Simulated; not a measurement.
Nudged elastic band run: Zn8O9

Input:

```yaml
crystal:
  lattice:
    - [6.39, 0.0, 0.0]
    - [-3.195, 5.533902, 0.0]
    - [0.0, 0.0, 17.49701]
  atoms:
    - { symbol: Zn, position: [0.1666667, 0.3333333, 0.0571526] }
    - { symbol: Zn, position: [0.34984545, 0.17100611, 0.21814022] }
    - { symbol: O, position: [0.17507551, 0.33847276, 0.17633175] }
    - { symbol: O, position: [0.46668807, 0.38647805, 0.31361644], spin: -0.3 }
    - { symbol: Zn, position: [0.1666667, 0.8333333, 0.0571526] }
    - { symbol: Zn, position: [0.33392961, 0.67497141, 0.20516133] }
    - { symbol: O, position: [0.15801357, 0.84272171, 0.17238175] }
    - { symbol: O, position: [0.4157904, 0.91614482, 0.29122462], spin: 0.07 }
    - { symbol: Zn, position: [0.6666667, 0.3333333, 0.0571526] }
    - { symbol: Zn, position: [0.83618134, 0.1583523, 0.20685759] }
    - { symbol: O, position: [0.67112135, 0.32341102, 0.16786751] }
    - { symbol: O, position: [0.81559336, 0.11683331, 0.31919432], spin: 0.19 }
    - { symbol: Zn, position: [0.6666667, 0.8333333, 0.0571526] }
    - { symbol: Zn, position: [0.8280744, 0.65466969, 0.20641891] }
    - { symbol: O, position: [0.66753656, 0.82564154, 0.16774591] }
    - { symbol: O, position: [0.68829343, 0.57220074, 0.31167353], spin: -0.3 }
    - { symbol: O, position: [0.59149504, 0.97614246, 0.34599836], spin: 0.24 }
magnetization:
  spin_polarized: true
basis:
  ecutwfc: 420.0
kpoints:
  mp_grid: { grid: [1, 1, 1] }
hamiltonian:
  xc: pbesol
  pseudopotentials: { kind: paw, paw: { folder: soft_1 } }
scf:
  occupations: { method: fermi_dirac, width: 0.05 }
  lower_state_search: "off"
  max_iter: 58
neb:
  images: 3
  f_tol: 0.05
  max_iterations: 24
  order_check: false
  constraints: [{ sites: [0, 4, 8, 12] }]
  final_atoms:
    - { symbol: Zn, position: [0.1666667, 0.3333333, 0.0571526] }
    - { symbol: Zn, position: [0.33392962, 0.17497144, 0.20516133] }
    - { symbol: O, position: [0.15801358, 0.34272174, 0.17238175] }
    - { symbol: O, position: [0.41579041, 0.41614485, 0.29122462] }
    - { symbol: Zn, position: [0.1666667, 0.8333333, 0.0571526] }
    - { symbol: Zn, position: [0.34984546, 0.67100614, 0.21814022] }
    - { symbol: O, position: [0.17507552, 0.83847279, 0.17633175] }
    - { symbol: O, position: [0.46668808, 0.88647808, 0.31361644] }
    - { symbol: Zn, position: [0.6666667, 0.3333333, 0.0571526] }
    - { symbol: Zn, position: [0.82807441, 0.15466972, 0.20641891] }
    - { symbol: O, position: [0.66753657, 0.32564157, 0.16774591] }
    - { symbol: O, position: [0.68829344, 0.07220077, 0.31167353] }
    - { symbol: Zn, position: [0.6666667, 0.8333333, 0.0571526] }
    - { symbol: Zn, position: [0.83618135, 0.65835233, 0.20685759] }
    - { symbol: O, position: [0.67112136, 0.82341105, 0.16786751] }
    - { symbol: O, position: [0.81559337, 0.61683334, 0.31919432] }
    - { symbol: O, position: [0.59149505, 1.47614249, 0.34599836] }
```

Run as:

```bash
$ dft run input.yaml --threads 4 --pin off --max-ram 10240MiB --backend cpu --events-out ev --progress --plain --runs-dir out
```

Output, in part (warnings, iteration lines):

```
WARN: NEB end point (image 0): max|allowed force component| = 7.680e-1 eV/Å (the criterion of neb.relax_end_points is 1.000e-2). That is over neb.f_tol: it is no minimum, so the barrier can be far off. Relax it first
WARN: NEB end point (image 4): max|allowed force component| = 7.680e-1 eV/Å (the criterion of neb.relax_end_points is 1.000e-2). That is over neb.f_tol: it is no minimum, so the barrier can be far off. Relax it first
NEB iter   1: max|band force component| = 3.929e0 eV/Å  barrier→ = 5.4209 eV  barrier← = 5.4209 eV  Δτ_max = 0.2000 Å  (167 SCF iters)
NEB iter   2: max|band force component| = 4.067e0 eV/Å  barrier→ = 4.0310 eV  barrier← = 4.0310 eV  Δτ_max = 0.1047 Å  (82 SCF iters)
NEB iter   3: max|band force component| = 3.241e0 eV/Å  barrier→ = 2.6240 eV  barrier← = 2.6240 eV  Δτ_max = 0.1089 Å  (67 SCF iters)
NEB iter   4: max|band force component| = 2.060e0 eV/Å  barrier→ = 1.7476 eV  barrier← = 1.7476 eV  Δτ_max = 0.1039 Å  (64 SCF iters)
NEB iter   5: max|band force component| = 1.269e0 eV/Å  barrier→ = 1.2954 eV  barrier← = 1.2954 eV  Δτ_max = 0.1069 Å  (55 SCF iters)
NEB iter   6: max|band force component| = 8.116e-1 eV/Å  barrier→ = 0.9801 eV  barrier← = 0.9801 eV  Δτ_max = 0.1063 Å  (57 SCF iters)
NEB iter   7: max|band force component| = 1.268e0 eV/Å  barrier→ = 0.8116 eV  barrier← = 0.8116 eV  Δτ_max = 0.0510 Å  (55 SCF iters)
NEB iter   8: max|band force component| = 1.129e0 eV/Å  barrier→ = 0.7022 eV  barrier← = 0.7022 eV  CI = image 2  Δτ_max = 0.1050 Å  (47 SCF iters)
[... lines left out ...]
NEB iter  24: max|band force component| = 1.791e0 eV/Å  barrier→ = -0.0910 eV  barrier← = -0.0910 eV  CI = image 2  Δτ_max = 0.2000 Å  (49 SCF iters)
Error: NEB band did not converge after 24 iterations: max|band force component| = 1.79e0 eV/Å (threshold 5.0e-2); raise `neb.max_iterations` in a new run, which can start from the last band evaluated (`neb.initial_path`, with `crystal.atoms` and `neb.final_atoms` set to its first and last images), …
```

It did not converge within its limit. The band didn't meet its force threshold, so its energies are provisional: the largest band force was still 1.79 eV/Å, and over the last iterations the top moved between 0.00 and 0.42 eV. Neighbouring images lie up to 5.5 Å apart, so the band is torn or far too coarse. The end points aren't both relaxed to the band's threshold either. Inner images lie below an end point, which means an intermediate or an end that isn't the lowest structure nearby. One k-point is too few for this cell, so energies aren't converged. Limits of this set-up: coarse k mesh, thin slab, slab without dipole correction, PAW files made for another functional, a typed lattice constant that wasn't relaxed here.

Final band (atoms are numbered from 1 in the order of the input):

```json
{"image": "0", "path coordinate (Å)": "0.00", "energy (eV)": "0.000", "O4–O16 (Å)": "1.32", "O8–O17 (Å)": "1.38", "O12–O17 (Å)": "1.34"}
{"image": "1", "path coordinate (Å)": "5.46", "energy (eV)": "-4.411", "O4–O16 (Å)": "1.50", "O8–O17 (Å)": "1.46", "O12–O17 (Å)": "1.40"}
{"image": "2", "path coordinate (Å)": "10.92", "energy (eV)": "-0.091", "O4–O16 (Å)": "1.47", "O8–O17 (Å)": "2.57", "O12–O17 (Å)": "1.32"}
{"image": "3", "path coordinate (Å)": "15.37", "energy (eV)": "-2.826", "O4–O16 (Å)": "2.22", "O8–O17 (Å)": "3.74", "O12–O17 (Å)": "3.16"}
{"image": "4", "path coordinate (Å)": "19.82", "energy (eV)": "0.000", "O4–O16 (Å)": "2.27", "O8–O17 (Å)": "3.15", "O12–O17 (Å)": "3.00"}
```

Run time: 6.8 min on 4 threads of Arm Neoverse V2, on a shared host, peak memory 1.9 GiB.
